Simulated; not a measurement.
# Zr4NbP4: one candidate of a structure search, part 2 of 4

Aim: relax a trial structure of Zr4NbP4 and see where it ends.

DFT PBE, scalar-relativistic, plane waves, PAW.

### 3 Rough relaxation on the coarse mesh

input.yaml reads:

```yaml
crystal:
  lattice:
    - [5.03787613, 0.0, 0.0]
    - [-2.51893807, 4.36292871, 0.0]
    - [0.0, 0.0, 7.3736457]
  atoms:
    - { symbol: Zr, position: [0.5, 0.0, 0.5] }
    - { symbol: Zr, position: [0.0, 0.5, 0.5] }
    - { symbol: Zr, position: [0.5, 0.5, 0.5] }
    - { symbol: Zr, position: [0.0, 0.0, 0.5] }
    - { symbol: Nb, position: [0.0, 0.0, 0.0] }
    - { symbol: P, position: [0.33333333, 0.66666667, 0.19775229] }
    - { symbol: P, position: [0.66666667, 0.33333333, 0.80224771] }
    - { symbol: P, position: [0.0, 0.0, 0.23058942] }
    - { symbol: P, position: [0.0, 0.0, 0.76941058] }
basis:
  ecutwfc: 420
kpoints:
  mp_grid: { grid: [6, 6, 4] }
hamiltonian:
  xc: pbe
scf:
  occupations: { method: gaussian, width: 0.1 }
  lower_state_search: "off"
output:
  forces: true
  stress: true
  eigenvalues: true
relax:
  adjacent_minimum: "off"
  f_tol: 0.04
  max_steps: 70
  cell: { stress_tol: 0.4 }
```

Command:

```sh
dft run input.yaml --threads 1 --pin off --max-ram 2560MiB --backend cpu --events-out ev --progress --plain --runs-dir out
```

The program printed:

```text
Warning: RAYON_NUM_THREADS=1 ignored (pool sized by the plan → 1); use --threads N
Engine: dft, x86_64-unknown-linux-gnu
Pseudopotentials: kind: paw
Pseudopotential: Zr, paw, valence charge 12, recommended cutoff 420 eV (normal), Zr.paw
Pseudopotential: Nb, paw, valence charge 13, recommended cutoff 420 eV (normal), Nb.paw
Pseudopotential: P, paw, valence charge 5, recommended cutoff 420 eV (normal), P.paw
Functional definition: PBE
  parameter kappa = 0.804
  parameter beta = 0.06672455060314922
  exchange = pbe_x(kappa = kappa, mu = beta*pi^2/3)
  correlation = pbe_c(beta = beta)
Crystal: 9 atoms, lattice volume = 162.072 Å³
Basis set: ecut = 420 eV, 3139 PW (Γ), exchange–correlation on 72×72×100 points (8 copies of the dense FFT grid, shifted against one another)
Bands: 50, of which v1, the nominal top of the filled ones, is band 41 counted from 1 (40 counted from 0)
Symmetry: 12 space group operations
Space group: P-3m1 (ITA 164), of the structure as read, at distance tolerance 5.5e-5 Å
k-points: 24 of 144
Non-local potential: Zr, projectors of the file, l = 0: 3, l = 1: 2, l = 2: 2, l = 3: 2
Non-local potential: Nb, projectors of the file, l = 0: 3, l = 1: 2, l = 2: 2, l = 3: 1
Non-local potential: P, projectors of the file, l = 0: 2, l = 1: 2, l = 2: 2
PAW form: soft (Blöchl's): semilocal exchange-correlation on the pseudo side does not see the compensation charge
PAW one-centre angular grid: Zr, 590 points (default); XC on 64 Gauss nodes
PAW one-centre angular grid: Nb, 590 points (default); XC on 64 Gauss nodes
PAW one-centre angular grid: P, 110 points (default); XC on 64 Gauss nodes
Initial density: superposition of atomic densities (neutral atoms: chi_scale 0, normalization atom), corrected by the library's trained network
Initial wavefunctions: pseudopotential atomic-orbital guess
Functional: x = pbe(κ = 0.804, μ = 0.2195149727645171), c = pbe(β = 0.06672455060314922)
SCF iter   1: F=—  HF=-24281.262538 eV  |F-HF|=—  |Δ(HF+E_count)|=         —  Δρ=1.90e-2  dr2=1.21e0  ethr=1.77e-3  ⟨swp⟩=9.1  Hψ=5779  notcnv=0
preconditioner: auto → LDOS  [metal: Δε(μ)=0.027 eV  Ē_g=5.746 eV  σ=0.100 eV  W_gap=0.15  n_scr=34 (ndim 8)  ℏωp=18.7 eV  f_vac=0.019  D(μ)=8.13/eV (n_scr^D=84)  β→1.0]
SCF iter   2: F=—  HF=-24281.143991 eV  |F-HF|=—  |Δ(HF+E_count)|=   1.19e-1  Δρ=6.34e-3  dr2=2.05e-1  ethr=1.49e-3  ⟨swp⟩=2.8  Hψ=2130  notcnv=0  defer=48
SCF iter   3: F=—  HF=-24281.132464 eV  |F-HF|=—  |Δ(HF+E_count)|=   1.15e-2  Δρ=2.67e-3  dr2=1.56e-2  ethr=2.53e-4  ⟨swp⟩=2.0  Hψ=1720  notcnv=0  defer=49
SCF iter   4: F=—  HF=-24281.128492 eV  |F-HF|=—  |Δ(HF+E_count)|=   3.97e-3  Δρ=7.26e-4  dr2=2.33e-3  ethr=1.93e-5  ⟨swp⟩=2.0  Hψ=2007  notcnv=0  defer=49
SCF iter   5: F=—  HF=-24281.128207 eV  |F-HF|=—  |Δ(HF+E_count)|=   2.85e-4  Δρ=1.69e-4  dr2=8.37e-5  ethr=2.88e-6  ⟨swp⟩=2.0  Hψ=1556  notcnv=0  defer=49
SCF iter   6: F=—  HF=-24281.128227 eV  |F-HF|=—  |Δ(HF+E_count)|=   2.04e-5  Δρ=3.94e-5  dr2=3.21e-6  ethr=1.03e-7  ⟨swp⟩=2.0  Hψ=1688  notcnv=0  defer=49
SCF iter   7: F=—  HF=-24281.128228 eV  |F-HF|=—  |Δ(HF+E_count)|=   4.22e-7  Δρ=9.43e-6  dr2=2.03e-7  ethr=3.96e-9  ⟨swp⟩=2.0  Hψ=1791  notcnv=0  defer=49
SCF iter   8: F=-24281.128228 eV  HF=-24281.128228 eV  |F-HF|=2.82e-9  |Δ(HF+E_count)|=   6.84e-9  Δρ=2.08e-6  dr2=7.43e-9  ethr=1.23e-10  ⟨swp⟩=12.9  Hψ=5657  notcnv=0
SCF 1 converged in 8 iterations: F = -24281.128228 eV  dr2 = 7.43e-9
relax step   1: F+E_penalty+E_count = -24281.12822785 eV  Δ(F+E_penalty+E_count) = +0.000e0 eV  max|allowed force component| = 1.519e1 eV/Å  Δτ_max = 0.0000 Å  P = +69.813 GPa  Ω = 162.072 Å³  (8 SCF iters, dr2 threshold 1.00e-7 eV, accepted)
Crystal: 9 atoms, lattice volume = 176.266 Å³
Basis set: ecut = 420 eV, 3499 PW (Γ), exchange–correlation on 72×72×100 points (8 copies of the dense FFT grid, shifted against one another)
Initial density: handed on by an earlier stage of this run
Initial wavefunctions: those handed on with the density
SCF iter   1: F=—  HF=-24289.925983 eV  |F-HF|=—  |Δ(HF+E_count)|=         —  Δρ=2.12e-2  dr2=4.29e0  ethr=3.10e-3  ⟨swp⟩=9.2  Hψ=5048  notcnv=0
preconditioner: auto → LDOS  [metal: Δε(μ)=0.032 eV  Ē_g=5.488 eV  σ=0.100 eV  W_gap=0.17  n_scr=34 (ndim 8)  ℏωp=17.9 eV  f_vac=0.037  D(μ)=7.75/eV (n_scr^D=66)  β→1.0]
SCF iter   2: F=—  HF=-24289.449121 eV  |F-HF|=—  |Δ(HF+E_count)|=   4.77e-1  Δρ=1.09e-2  dr2=2.97e-1  ethr=3.10e-3  ⟨swp⟩=2.8  Hψ=1995  notcnv=0  defer=47
SCF iter   3: F=—  HF=-24289.389649 eV  |F-HF|=—  |Δ(HF+E_count)|=   5.95e-2  Δρ=4.08e-3  dr2=1.00e-1  ethr=3.66e-4  ⟨swp⟩=2.5  Hψ=2191  notcnv=0  defer=50
SCF iter   4: F=—  HF=-24289.375740 eV  |F-HF|=—  |Δ(HF+E_count)|=   1.39e-2  Δρ=1.67e-3  dr2=1.72e-2  ethr=1.24e-4  ⟨swp⟩=1.8  Hψ=1423  notcnv=0  defer=50
SCF iter   5: F=—  HF=-24289.373047 eV  |F-HF|=—  |Δ(HF+E_count)|=   2.69e-3  Δρ=3.53e-4  dr2=1.15e-3  ethr=2.12e-5  ⟨swp⟩=2.0  Hψ=1451  notcnv=0  defer=50
SCF iter   6: F=—  HF=-24289.372932 eV  |F-HF|=—  |Δ(HF+E_count)|=   1.15e-4  Δρ=5.36e-5  dr2=1.14e-5  ethr=1.42e-6  ⟨swp⟩=2.0  Hψ=1591  notcnv=0  defer=50
SCF iter   7: F=—  HF=-24289.373026 eV  |F-HF|=—  |Δ(HF+E_count)|=   9.40e-5  Δρ=1.13e-5  dr2=3.21e-7  ethr=1.11e-9  ⟨swp⟩=13.1  Hψ=6415  notcnv=0
SCF iter   8: F=-24289.373026 eV  HF=-24289.373026 eV  |F-HF|=2.19e-8  |Δ(HF+E_count)|=   3.65e-8  Δρ=3.34e-6  dr2=3.30e-8  ethr=3.97e-10  ⟨swp⟩=2.0  Hψ=4295  notcnv=0
SCF 2 converged in 8 iterations: F = -24289.373026 eV  dr2 = 3.30e-8
relax step   2: F+E_penalty+E_count = -24289.37302598 eV  Δ(F+E_penalty+E_count) = -8.245e0 eV  max|allowed force component| = 3.809e0 eV/Å  Δτ_max = 0.0826 Å  P = +46.406 GPa  Ω = 176.266 Å³  energy of the carried Pulay correction = -4.407e-3 eV  (8 SCF iters, dr2 threshold 9.00e-7 eV, accepted)
Crystal: 9 atoms, lattice volume = 191.588 Å³
Basis set: ecut = 420 eV, 3777 PW (Γ), exchange–correlation on 72×72×100 points (8 copies of the dense FFT grid, shifted against one another)
SCF iter   1: F=—  HF=-24294.677178 eV  |F-HF|=—  |Δ(HF+E_count)|=         —  Δρ=2.13e-2  dr2=8.31e0  ethr=3.10e-3  ⟨swp⟩=9.5  Hψ=4523  notcnv=0
preconditioner: auto → LDOS  [metal: Δε(μ)=0.027 eV  Ē_g=5.153 eV  σ=0.100 eV  W_gap=0.15  n_scr=36 (ndim 8)  ℏωp=17.2 eV  f_vac=0.046  D(μ)=7.74/eV (n_scr^D=54)  β→1.0]
SCF iter   2: F=—  HF=-24294.128486 eV  |F-HF|=—  |Δ(HF+E_count)|=   5.49e-1  Δρ=8.25e-3  dr2=1.95e-1  ethr=3.10e-3  ⟨swp⟩=2.8  Hψ=1831  notcnv=0  defer=43
SCF iter   3: F=—  HF=-24294.095876 eV  |F-HF|=—  |Δ(HF+E_count)|=   3.26e-2  Δρ=4.33e-3  dr2=9.97e-2  ethr=2.40e-4  ⟨swp⟩=3.3  Hψ=2785  notcnv=0  defer=47
SCF iter   4: F=—  HF=-24294.076909 eV  |F-HF|=—  |Δ(HF+E_count)|=   1.90e-2  Δρ=6.22e-4  dr2=1.72e-3  ethr=1.23e-4  ⟨swp⟩=2.0  Hψ=1612  notcnv=0  defer=47
SCF iter   5: F=—  HF=-24294.076915 eV  |F-HF|=—  |Δ(HF+E_count)|=   6.54e-6  Δρ=1.39e-4  dr2=4.57e-5  ethr=2.12e-6  ⟨swp⟩=2.0  Hψ=1605  notcnv=0  defer=47
SCF iter   6: F=—  HF=-24294.076812 eV  |F-HF|=—  |Δ(HF+E_count)|=   1.03e-4  Δρ=3.68e-5  dr2=7.19e-6  ethr=5.64e-8  ⟨swp⟩=2.0  Hψ=1709  notcnv=0  defer=47
SCF iter   7: F=-24294.076813 eV  HF=-24294.076813 eV  |F-HF|=2.72e-7  |Δ(HF+E_count)|=   3.58e-7  Δρ=9.76e-6  dr2=3.92e-7  ethr=1.11e-9  ⟨swp⟩=12.0  Hψ=6082  notcnv=0
SCF 3 converged in 7 iterations: F = -24294.076813 eV  dr2 = 3.92e-7
relax step   3: F+E_penalty+E_count = -24294.07681252 eV  Δ(F+E_penalty+E_count) = -4.704e0 eV  max|allowed force component| = 1.914e0 eV/Å  Δτ_max = 0.0115 Å  P = +31.097 GPa  Ω = 191.588 Å³  energy of the carried Pulay correction = -8.769e-3 eV  (7 SCF iters, dr2 threshold 9.00e-7 eV, accepted)
[... from here on, the SCF cycles and remarks between the steps are left out ...]
relax step   4: F+E_penalty+E_count = -24297.19412256 eV  Δ(F+E_penalty+E_count) = -3.117e0 eV  max|allowed force component| = 5.051e-1 eV/Å  Δτ_max = 0.0108 Å  P = +19.739 GPa  Ω = 206.938 Å³  energy of the carried Pulay correction = -1.278e-2 eV  (7 SCF iters, dr2 threshold 9.00e-7 eV, accepted)
relax step   5: F+E_penalty+E_count = -24299.14021844 eV  Δ(F+E_penalty+E_count) = -1.946e0 eV  max|allowed force component| = 2.035e-1 eV/Å  Δτ_max = 0.0176 Å  P = +10.359 GPa  Ω = 224.454 Å³  energy of the carried Pulay correction = -1.698e-2 eV  (8 SCF iters, dr2 threshold 9.00e-7 eV, accepted)
relax step   6: F+E_penalty+E_count = -24300.15947234 eV  Δ(F+E_penalty+E_count) = -1.019e0 eV  max|allowed force component| = 6.055e-1 eV/Å  Δτ_max = 0.0867 Å  P = +2.572 GPa  Ω = 247.234 Å³  energy of the carried Pulay correction = -2.191e-2 eV  (9 SCF iters, dr2 threshold 9.00e-7 eV, accepted)
relax step   7: F+E_penalty+E_count = -24300.70000892 eV  Δ(F+E_penalty+E_count) = -5.405e-1 eV  max|allowed force component| = 9.389e-1 eV/Å  Δτ_max = 0.2000 Å  P = +0.884 GPa  Ω = 260.726 Å³  energy of the carried Pulay correction = -2.459e-2 eV  (9 SCF iters, dr2 threshold 9.00e-7 eV, accepted)
relax step   8: F+E_penalty+E_count = -24301.19201671 eV  Δ(F+E_penalty+E_count) = -4.920e-1 eV  max|allowed force component| = 1.092e0 eV/Å  Δτ_max = 0.1537 Å  P = -0.006 GPa  Ω = 274.257 Å³  energy of the carried Pulay correction = -2.712e-2 eV  (8 SCF iters, dr2 threshold 9.00e-7 eV, accepted)
relax step   9: F+E_penalty+E_count = -24301.71704130 eV  Δ(F+E_penalty+E_count) = -5.250e-1 eV  max|allowed force component| = 3.736e-1 eV/Å  Δτ_max = 0.1948 Å  P = +1.234 GPa  Ω = 285.546 Å³  energy of the carried Pulay correction = -2.911e-2 eV  (8 SCF iters, dr2 threshold 9.00e-7 eV, accepted)
relax step  10: F+E_penalty+E_count = -24301.80202578 eV  Δ(F+E_penalty+E_count) = -8.498e-2 eV  max|allowed force component| = 9.685e-1 eV/Å  Δτ_max = 0.1943 Å  P = +1.234 GPa  Ω = 306.515 Å³  energy of the carried Pulay correction = -3.258e-2 eV  (9 SCF iters, dr2 threshold 9.00e-7 eV, accepted)
relax step  11: F+E_penalty+E_count = -24301.32614464 eV  Δ(F+E_penalty+E_count) = +4.759e-1 eV  max|allowed force component| = 9.856e-1 eV/Å  Δτ_max = 0.0710 Å  P = -5.468 GPa  Ω = 330.351 Å³  energy of the carried Pulay correction = -3.618e-2 eV  (9 SCF iters, dr2 threshold 9.00e-7 eV, rejected (line search))
relax step  12: F+E_penalty+E_count = -24301.90141225 eV  Δ(F+E_penalty+E_count) = -9.939e-2 eV  max|allowed force component| = 9.155e-2 eV/Å  Δτ_max = 0.0937 Å  P = -0.007 GPa  Ω = 304.275 Å³  energy of the carried Pulay correction = -3.222e-2 eV  (13 SCF iters, accepted)
relax step  13: F+E_penalty+E_count = -24301.90253028 eV  Δ(F+E_penalty+E_count) = -1.118e-3 eV  max|allowed force component| = 1.418e-2 eV/Å  Δτ_max = 0.0095 Å  P = +0.011 GPa  Ω = 305.143 Å³  energy of the carried Pulay correction = -3.236e-2 eV  (6 SCF iters, dr2 threshold 5.24e-7 eV, accepted)
relax step  14: F+E_penalty+E_count = -24302.63981406 eV  Δ(F+E_penalty+E_count) = -7.373e-1 eV  max|allowed force component| = 5.376e-2 eV/Å  Δτ_max = 0.0000 Å  P = +2.465 GPa  Ω = 305.143 Å³  stress off target by 3.41e0 GPa  SCF on the basis re-selected at this cell (its energy is not comparable with the rows above)  (9 SCF iters)
relax step  15: F+E_penalty+E_count = -24302.82076459 eV  Δ(F+E_penalty+E_count) = -1.810e-1 eV  max|allowed force component| = 2.418e-2 eV/Å  Δτ_max = 0.0672 Å  P = +1.130 GPa  Ω = 322.050 Å³  energy of the carried Pulay correction = -1.850e-3 eV  (9 SCF iters, dr2 threshold 9.00e-7 eV, accepted)
relax step  16: F+E_penalty+E_count = -24302.87258162 eV  Δ(F+E_penalty+E_count) = -5.182e-2 eV  max|allowed force component| = 2.489e-2 eV/Å  Δτ_max = 0.0563 Å  P = +0.105 GPa  Ω = 337.761 Å³  energy of the carried Pulay correction = -4.548e-3 eV  (9 SCF iters, dr2 threshold 9.00e-7 eV, accepted)
Basis set: ecut = 420 eV, 6657 PW (Γ), exchange–correlation on 90×90×144 points (8 copies of the dense FFT grid, shifted against one another)
iter 1 solved again at ethr=1.43e-5 eV; its pass at ethr=3.10e-3 eV (dr2=1.16e-2 eV) is discarded
SCF iter   1: F=—  HF=-24302.876292 eV  |F-HF|=—  |Δ(HF+E_count)|=         —  Δρ=9.87e-5  dr2=6.47e-6  ethr=1.43e-5  ⟨swp⟩=3.5  Hψ=7597  notcnv=0
eigensolver tolerance schedule: the retry pair's looser diagonalisation over-reported the residual by 1796.07 of it (diagonalisation noise at an unbounded share of the residual, at the tolerance the schedule requests for it); recorded, not acted on — ethr = c·dr2/N_el stays at c = 1.0e-1
preconditioner: auto → LDOS  [metal: Δε(μ)=0.009 eV  Ē_g=3.830 eV  σ=0.100 eV  W_gap=0.05  n_scr=54 (ndim 8)  ℏωp=12.9 eV  f_vac=0.220  D(μ)=21.62/eV (n_scr^D=220)  β→1.0]
SCF iter   2: F=—  HF=-24302.876711 eV  |F-HF|=—  |Δ(HF+E_count)|=   4.18e-4  Δρ=1.45e-5  dr2=8.03e-7  ethr=7.98e-9  ⟨swp⟩=3.6  Hψ=3072  notcnv=0
SCF iter   3: F=—  HF=-24302.876711 eV  |F-HF|=—  |Δ(HF+E_count)|=   3.33e-8  Δρ=7.41e-6  dr2=3.70e-7  ethr=9.92e-10  ⟨swp⟩=2.1  Hψ=1769  notcnv=0
SCF iter   4: F=—  HF=-24302.876711 eV  |F-HF|=—  |Δ(HF+E_count)|=   2.05e-8  Δρ=2.17e-6  dr2=6.25e-8  ethr=4.57e-10  ⟨swp⟩=2.0  Hψ=1591  notcnv=0
SCF iter   5: F=—  HF=-24302.876711 eV  |F-HF|=—  |Δ(HF+E_count)|=  4.66e-10  Δρ=1.77e-6  dr2=4.92e-8  ethr=7.72e-11  ⟨swp⟩=2.3  Hψ=1611  notcnv=0
SCF iter   6: F=—  HF=-24302.876711 eV  |F-HF|=—  |Δ(HF+E_count)|=  2.98e-10  Δρ=8.24e-7  dr2=1.16e-8  ethr=6.07e-11  ⟨swp⟩=1.1  Hψ=1204  notcnv=0
SCF iter   7: F=-24302.876711 eV  HF=-24302.876711 eV  |F-HF|=3.06e-10  |Δ(HF+E_count)|=  3.42e-10  Δρ=1.79e-7  dr2=4.26e-10  ethr=7.11e-12  ⟨swp⟩=7.2  Hψ=4341  notcnv=0
SCF 17 converged in 7 iterations: F = -24302.876711 eV  dr2 = 4.26e-10
relax step  17: F+E_penalty+E_count = -24302.87671082 eV  Δ(F+E_penalty+E_count) = -4.129e-3 eV  max|allowed force component| = 2.461e-2 eV/Å  Δτ_max = 0.0000 Å  P = +0.103 GPa  Ω = 337.761 Å³  stress off target by 1.38e-1 GPa  SCF on the basis re-selected at this cell (its energy is not comparable with the rows above)  (7 SCF iters)
basis re-selected at this cell: Δ(F+E_penalty+E_count) = -4.129e-3 eV, ΔP = -0.002 GPa vs the last step (what re-selecting the basis moved, of the pressure what is left beyond the Pulay correction that the steps carried, after the strain that the cell walked since its last selection, with what the two solves' SCF thresholds leave and, on support functions, any second-order correction that the steps lacked; it is no measure of the basis error at this ecutwfc). The dense FFT grid was sized anew with the basis: this SCF ran on 45×45×72 points, the steps before it on 45×45×64, so part of this shift can come from that change (see relax.cell in the input reference). This SCF's stress stands 1.38e-1 GPa from its target on what of the cell is left free (relax.cell.stress_tol is 4.00e-1 GPa) and its largest allowed force component is 2.46e-2 eV/Å (relax.f_tol is 4.00e-2 eV/Å): within both
SCF converged after 7 iterations
Free energy (F): -24302.876711 eV
Harris-Foulkes:  -24302.876711 eV  (|F-HF|=3.06e-10)
Internal energy: -24302.768607 eV  (E = F + TS)
E sigma→0 (E₀):  -24302.822659 eV
Entropy (-TS):   -0.108104 eV (-12.012 meV/atom)
Fermi energy:    4.502563 eV
--- Per-component energies (eV) ---
  E_band       = -1100.012317
  E_kinetic    = 1994.726676
  E_local      = -9031.063103  (includes V_loc(G=0)·N_el)
  E_nonlocal   = 581.871948
  E_hartree    = 3508.911956
  E_xc         = -1055.794894
  E_vxc        = -1202.714018  (∫ρ·V_xc dr)
  E_paw        = -17168.416473  (= ΣΔE_a)
  E_vpaw       = -460.657666  (= ΣTr[D̂ρ^β])
  E_aug_tail   = 0.000119  (compensation charges beyond the density's cutoff)
  E_ewald      = -3133.004837
  E_smearing   = -0.108104  (= −TS)
  E_closure    = -0.000000  (closes the sum)
  Σ components = -24302.876711   (vs F -24302.876711, Δ=0.00e0)
--- Forces (eV/Å), atoms counted from 1 ---
  atom   1  Zr     0.00000000     0.00000000     0.00000000
  atom   2  Zr    -0.00000000    -0.00000000     0.00000000
  atom   3  Zr     0.00000000    -0.00000000     0.00000000
  atom   4  Zr     0.00000000     0.00000000     0.00000000
  atom   5  Nb     0.00000000     0.00000000     0.00000000
  atom   6  P      0.00000000     0.00000000    -0.02460801
  atom   7  P     -0.00000000    -0.00000000     0.02460801
  atom   8  P     -0.00000000     0.00000000    -0.00932426
  atom   9  P      0.00000000    -0.00000000     0.00932426
  max |Σ_I F_I| component: 2.31e-18 eV/Å
--- Stress (GPa, compression-positive) ---
        0.084776       0.000000       0.000000
        0.000000       0.084776      -0.000000
       -0.000000      -0.000000       0.138431
  P = ⅓ Tr σ = 0.1027 GPa (1.027 kbar)
--- Band table (eV; the first three rows and the last of 24) ---
  k-point 0: bands = ["-51.0170", "-44.4547", "-44.3730", "-44.3730", "-43.9891", "-27.2699", "-27.2699", "-26.8559", "-22.8523", "-22.7706", "-22.7706", "-22.6121", "-22.5249", "-22.5249", "-22.2737", "-22.1166", "-22.1166", "-22.0617", "-21.9228", "-21.9228", "-5.4788", "-4.7824", "-4.4410", "-3.6899", "0.5170", "1.2094", "1.2340", "1.2340", "2.0350", "2.2695", "2.2695", "2.8581", "2.8581", "3.2109", "3.2922", "3.2922", "3.7385", "4.0627", "4.2286", "4.2286", "4.4464", "4.4639", "4.4639", "4.5653", "4.5653", "5.6289", "5.6583", "5.6583", "6.4506", "6.4506"]
  k-point 1: bands = ["-51.0170", "-44.4547", "-44.3730", "-44.3730", "-43.9891", "-27.2699", "-27.2699", "-26.8559", "-22.8523", "-22.7706", "-22.7706", "-22.6121", "-22.5249", "-22.5249", "-22.2737", "-22.1166", "-22.1166", "-22.0618", "-21.9228", "-21.9228", "-5.4251", "-4.8199", "-4.4137", "-3.8040", "0.8040", "1.2550", "1.2550", "1.3038", "2.0353", "2.2944", "2.2944", "2.6699", "2.6699", "3.2006", "3.3986", "3.4406", "3.4406", "3.6792", "4.0035", "4.0035", "4.5259", "4.5259", "4.6297", "4.9257", "4.9257", "5.6127", "5.6558", "5.6558", "6.2606", "6.2606"]
  k-point 2: bands = ["-51.0170", "-44.4547", "-44.3730", "-44.3730", "-43.9891", "-27.2699", "-27.2699", "-26.8559", "-22.8523", "-22.7706", "-22.7706", "-22.6121", "-22.5249", "-22.5249", "-22.2737", "-22.1166", "-22.1166", "-22.0618", "-21.9228", "-21.9228", "-5.3604", "-4.8677", "-4.3778", "-3.9227", "1.0114", "1.2774", "1.2774", "1.7989", "1.9225", "2.3497", "2.3497", "2.4967", "2.4967", "2.6228", "3.3077", "3.5127", "3.5818", "3.5818", "3.8274", "3.8274", "4.5767", "4.5767", "4.7444", "5.3790", "5.3790", "5.5949", "5.6638", "5.6638", "5.8484", "5.8484"]
  k-point 23: bands = ["-51.0170", "-44.4121", "-44.4121", "-44.3743", "-43.9923", "-27.2700", "-27.2700", "-26.8559", "-22.6305", "-22.6305", "-22.5475", "-22.5319", "-22.5286", "-22.5286", "-22.4140", "-22.4140", "-22.1537", "-22.0651", "-22.0414", "-22.0414", "-4.7438", "-4.6534", "-4.6534", "-4.5621", "1.5585", "1.5585", "1.6714", "1.9107", "2.2112", "2.2112", "2.5779", "2.9086", "2.9086", "3.0712", "3.5999", "3.5999", "3.6960", "3.8325", "3.8325", "4.4730", "4.4730", "4.5700", "4.5700", "4.6047", "4.7789", "4.9653", "4.9653", "5.5606", "5.5606", "6.4424"]
--- Relaxed structure (15 steps of the walk, 14 accepted, 2 SCFs on fresh bases) ---
  F+E_penalty+E_count = -24302.87671082 eV   max|allowed force component| = 2.461e-2 eV/Å   (the final SCF, on the basis selected at the relaxed cell)
  cell:  # Å, volume = 337.7607 Å³
    - [6.360914876542218, 3.6448650977627785e-9, -5.312234079004572e-17]
    - [-3.1804574414276545, 5.508713872573485, -5.312234089549153e-17]
    - [-7.775207433260042e-17, -1.3467054349435723e-16, 9.639161553758852]
  atoms:
    - { symbol: Zr, position: [0.5, 2.130639195217693e-26, 0.5] }
    - { symbol: Zr, position: [1.2223410621001548e-17, 0.5, 0.5] }
    - { symbol: Zr, position: [0.5, 0.49999999999999994, 0.5] }
    - { symbol: Zr, position: [0.0, 1.5407439555097887e-33, 0.5] }
    - { symbol: Nb, position: [-4.177892873799411e-33, -2.94286994233696e-35, -1.7971245737958333e-19] }
    - { symbol: P, position: [0.3333333333333332, 0.6666666666666665, 0.31381681759862967] }
    - { symbol: P, position: [0.6666666666666666, 0.33333333333333326, 0.6861831824013702] }
    - { symbol: P, position: [-6.464955551348186e-19, -6.464955555625738e-19, 0.24252495215730172] }
    - { symbol: P, position: [6.464955551348155e-19, 6.464955555625692e-19, 0.7574750478426984] }
```

It took 2.8 min on 1 thread of Intel Xeon 6975P-C (Granite Rapids), shared host; peak memory 0.76 GiB.

Step by step:

| step | energy from step 1 (eV/cell) | largest force component (eV/Å) | pressure (GPa) | volume (Å³) |
| --- | --- | --- | --- | --- |
| 1 | 0.0000 | 15.1864 | 69.81 | 162.07 |
| 2 | -8.2448 | 3.8092 | 46.41 | 176.27 |
| 3 | -12.9486 | 1.9136 | 31.10 | 191.59 |
| 4 | -16.0659 | 0.5050 | 19.74 | 206.94 |
| 5 | -18.0120 | 0.2035 | 10.36 | 224.45 |
| 6 | -19.0312 | 0.6055 | 2.57 | 247.23 |
| 7 | -19.5718 | 0.9389 | 0.88 | 260.73 |
| 8 | -20.0638 | 1.0925 | -0.01 | 274.26 |
| 9 | -20.5888 | 0.3736 | 1.23 | 285.55 |
| 10 | -20.6738 | 0.9685 | 1.23 | 306.52 |
| 11 | -20.1979 | 0.9856 | -5.47 | 330.35 |
| 12 | -20.7732 | 0.0915 | -0.01 | 304.27 |
| 13 | -20.7743 | 0.0142 | 0.01 | 305.14 |
| 14 | -21.5116 | 0.0538 | 2.47 | 305.14 |
| 15 | -21.6925 | 0.0242 | 1.13 | 322.05 |
| 16 | -21.7444 | 0.0249 | 0.10 | 337.76 |
| 17 | -21.7485 | 0.0246 | 0.10 | 337.76 |

Step 1 is the start. Steps 14, 17 each repeat the geometry before them on a plane-wave basis chosen anew, so the energy can jump there without any move. Step 11 was tried and not accepted.

|  | before | after | change |
| --- | --- | --- | --- |
| a (Å) | 5.038 | 6.361 | +26.3 % |
| b (Å) | 5.038 | 6.361 | +26.3 % |
| c (Å) | 7.374 | 9.639 | +30.7 % |
| volume (Å³/atom) | 18.01 | 37.53 | +108.4 % |
| shortest distance (Å) | 1.700 | 2.338 | +37.5 % |
| space group (0.01 Å) | P-3m1 | P-3m1 | same |

Forces and stress were held to the start's 12 operations: a distortion of lower symmetry was not tested.

(Part 2 of 4 ends here.)
